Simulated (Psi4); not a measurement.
# CH5FOSi (SMILES CO[SiH2]F) at TPSSh/def2-SVP

What is the energy change on altering one bond length of CH5FOSi at TPSSh/def2-SVP? 

The calculation is run with Psi4 1.11.

2 further runs of the same task are left out: 2 set aside as unsound or not needed. Runs told in other sessions of the task aren't counted.

### 1 The molecule

CH5FOSi: 9 atoms, total charge 0, spin state singlet. SMILES: `CO[SiH2]F`. The shape is that of a PBE0-D4/def2-TZVP optimisation. This is one conformer, not always the lowest.

Bond lengths: C1–O2 1.412 Å, O2–Si3 1.623 Å, Si3–F4 1.598 Å, C1–H5 1.094 Å, C1–H6 1.091 Å, C1–H7 1.096 Å, Si3–H8 1.474 Å, Si3–H9 1.483 Å. Some angles: C1–O2–Si3 125.2°, O2–Si3–F4 111.1°, O2–C1–H5 110.6°, O2–C1–H6 108.3°, O2–C1–H7 111.7°, O2–Si3–H8 106.8°, O2–Si3–H9 110.6°, F4–Si3–H8 108.2°, F4–Si3–H9 105.9°, H5–C1–H6 108.8°.

### 2 A single-point energy at TPSSh/def2-SVP

Contents of ch5fosi.in:

```
memory 2200 mb

molecule mol {
  0 1
  C     -0.280200     1.150700    -0.688400
  O     -0.743600    -0.064200    -0.138000
  Si     0.168900    -1.127700     0.679900
  F      1.202000    -1.865200    -0.290100
  H      0.189600     0.979000    -1.660800
  H     -1.135900     1.813600    -0.823000
  H      0.443400     1.643500    -0.029000
  H     -0.748200    -2.141700     1.231900
  H      0.992400    -0.434200     1.700300
  symmetry c1
}

set {
  basis                def2-SVP
  reference            rks
  puream               true
  e_convergence        1e-09
  d_convergence        1e-08
  scf_type             pk
  dft_radial_points    99
  dft_spherical_points 590
}

energy("tpssh")
```

Launch:

```sh
$ psi4 -n 1 ch5fosi.in ch5fosi.out
```

ch5fosi.out:

```text
[...]
  Running in c1 symmetry.
[...]
  Nuclear repulsion =  182.271974550983259
[...]
  Multiplicity = 1
[...]
  Nalpha       = 21
  Nbeta        = 21
[...]
    Number of basis functions: 85
[...]
   @RKS iter   1:  -505.31568020223636   -3.46188e-01   8.09905e-03 ADIIS/DIIS
[...]
   @RKS iter  11:  -505.51738425785811   -2.10321e-12   3.90528e-09 DIIS
[...]
    Orbital Energies [Eh]
    ---------------------
    Doubly Occupied:
       1A    -66.029879     2A    -24.589337     3A    -19.069063
       4A    -10.188243     5A     -5.265115     6A     -3.618953
       7A     -3.616591     8A     -3.614253     9A     -1.132633
      10A     -0.992500    11A     -0.676716    12A     -0.536266
      13A     -0.467450    14A     -0.451382    15A     -0.449526
      16A     -0.414741    17A     -0.409906    18A     -0.380915
      19A     -0.331885    20A     -0.300849    21A     -0.287792
[...]
  @RKS Final Energy:  -505.51738425785811
   => Energetics <=
    Nuclear Repulsion Energy =            182.2719745509832592
    One-Electron Energy =               -1060.6849086291069852
    Two-Electron Energy =                 415.7224706445717288
    DFT Exchange-Correlation Energy =     -42.8269208243061144
    Empirical Dispersion Energy =           0.0000000000000000
    VV10 Nonlocal Energy =                  0.0000000000000000
    Total Energy =                       -505.5173842578581116
[...]
 Multipole Moments:
 ------------------------------------------------------------------------------------
     Multipole            Electronic (a.u.)      Nuclear  (a.u.)        Total (a.u.)
 ------------------------------------------------------------------------------------
 L = 1.  Multiply by 2.5417464519 to convert [e a0] to [Debye]
 Dipole X            :          1.9290317           -1.9439440           -0.0149123
 Dipole Y            :         -5.3072458            5.9446443            0.6373985
 Dipole Z            :         -0.4301259            0.5177225            0.0875966
 Magnitude           :                                                    0.6435622
[...]
```

Run time: 50 s. Hardware: 1 thread of Intel Xeon Platinum 8375C at 2.90GHz (Ice Lake), shared host; peak memory 1.1 GiB.

### 3 The distorted shape at the same level

Contents of ch5fosi.in:

```
memory 2200 MB

molecule m {
  0 1
  C     -0.553946     1.469745    -0.933766
  O     -1.017346     0.254845    -0.383366
  Si     0.168900    -1.127700     0.679900
  F      1.202000    -1.865200    -0.290100
  H     -0.084146     1.298045    -1.906166
  H     -1.409646     2.132645    -1.068366
  H      0.169654     1.962545    -0.274366
  H     -0.748200    -2.141700     1.231900
  H      0.992400    -0.434200     1.700300
  units angstrom
  symmetry c1
  no_reorient
  no_com
}

set puream true
set e_convergence 1e-09
set d_convergence 1e-08
set scf_type pk
set dft_radial_points 99
set dft_spherical_points 590

result, w = energy("tpssh/def2-SVP", return_wfn=True)
oeprop(w, "DIPOLE", "MAYER_INDICES", "LOWDIN_CHARGES")
```

Launch:

```sh
$ psi4 ch5fosi.in ch5fosi.out -n 1
```

ch5fosi.out:

```text
[...]
  Running in c1 symmetry.
[...]
  Nuclear repulsion =  166.625857102201280
[...]
  Multiplicity = 1
[...]
  Nalpha       = 21
  Nbeta        = 21
[...]
    Number of basis functions: 85
[...]
   @RKS iter   1:  -505.21133281665095   -5.70672e-01   8.55825e-03 DIIS/ADIIS
[...]
   @RKS iter  12:  -505.45632644608395   -1.08002e-12   2.20967e-09 DIIS
[...]
    Orbital Energies [Eh]
    ---------------------
    Doubly Occupied:
       1A    -66.071352     2A    -24.615596     3A    -19.042933
       4A    -10.159665     5A     -5.302376     6A     -3.656338
       7A     -3.654221     8A     -3.651207     9A     -1.156667
      10A     -0.917217    11A     -0.626343    12A     -0.547570
      13A     -0.449338    14A     -0.441496    15A     -0.437187
      16A     -0.408849    17A     -0.407978    18A     -0.382979
      19A     -0.351355    20A     -0.255881    21A     -0.230438
[...]
  @RKS Final Energy:  -505.45632644608395
   => Energetics <=
    Nuclear Repulsion Energy =            166.6258571022012802
    One-Electron Energy =               -1029.4660315064102178
    Two-Electron Energy =                 400.0852803786724508
    DFT Exchange-Correlation Energy =     -42.7014324205474622
    Empirical Dispersion Energy =           0.0000000000000000
    VV10 Nonlocal Energy =                  0.0000000000000000
    Total Energy =                       -505.4563264460839491
[...]
 Multipole Moments:
 ------------------------------------------------------------------------------------
     Multipole            Electronic (a.u.)      Nuclear  (a.u.)        Total (a.u.)
 ------------------------------------------------------------------------------------
 L = 1.  Multiply by 2.5417464519 to convert [e a0] to [Debye]
 Dipole X            :         -0.9045402            1.2098367            0.3052965
 Dipole Y            :         35.7685868          -35.7158899            0.0526969
 Dipole Z            :          4.4681358           -3.9278373            0.5402985
 Magnitude           :                                                    0.6228205
[...]
```

It took 49 s on 1 thread of Intel Xeon Platinum 8375C at 2.90GHz (Ice Lake), shared host; peak memory 1.5 GiB.

### 4 Results

At TPSSh/def2-SVP:

| quantity | value |
| --- | --- |
| first shape: total energy | -505.51738 Eh |
| first shape: dipole moment | 1.64 D |
| first shape: HOMO energy | -7.83 eV |
| first shape: LUMO energy | 1.17 eV |
| first shape: HOMO–LUMO gap | 9.00 eV |
| distorted shape: total energy | -505.45633 Eh |
| distorted shape: dipole moment | 1.58 D |
| distorted shape: HOMO energy | -6.27 eV |
| distorted shape: LUMO energy | -0.93 eV |
| distorted shape: HOMO–LUMO gap | 5.34 eV |
| energy change with the O2–Si3 bond stretched from 1.623 to 2.109 Å | 1.661 eV |

What this shows: With the O2–Si3 bond stretched from 1.623 to 2.109 Å the energy rises by 1.66 eV (160 kJ/mol). The first shape isn't relaxed at this level, so the change isn't measured from a minimum. With no_com the log's rotational constants are taken about the origin, not the centre of mass, so they aren't the molecule's.
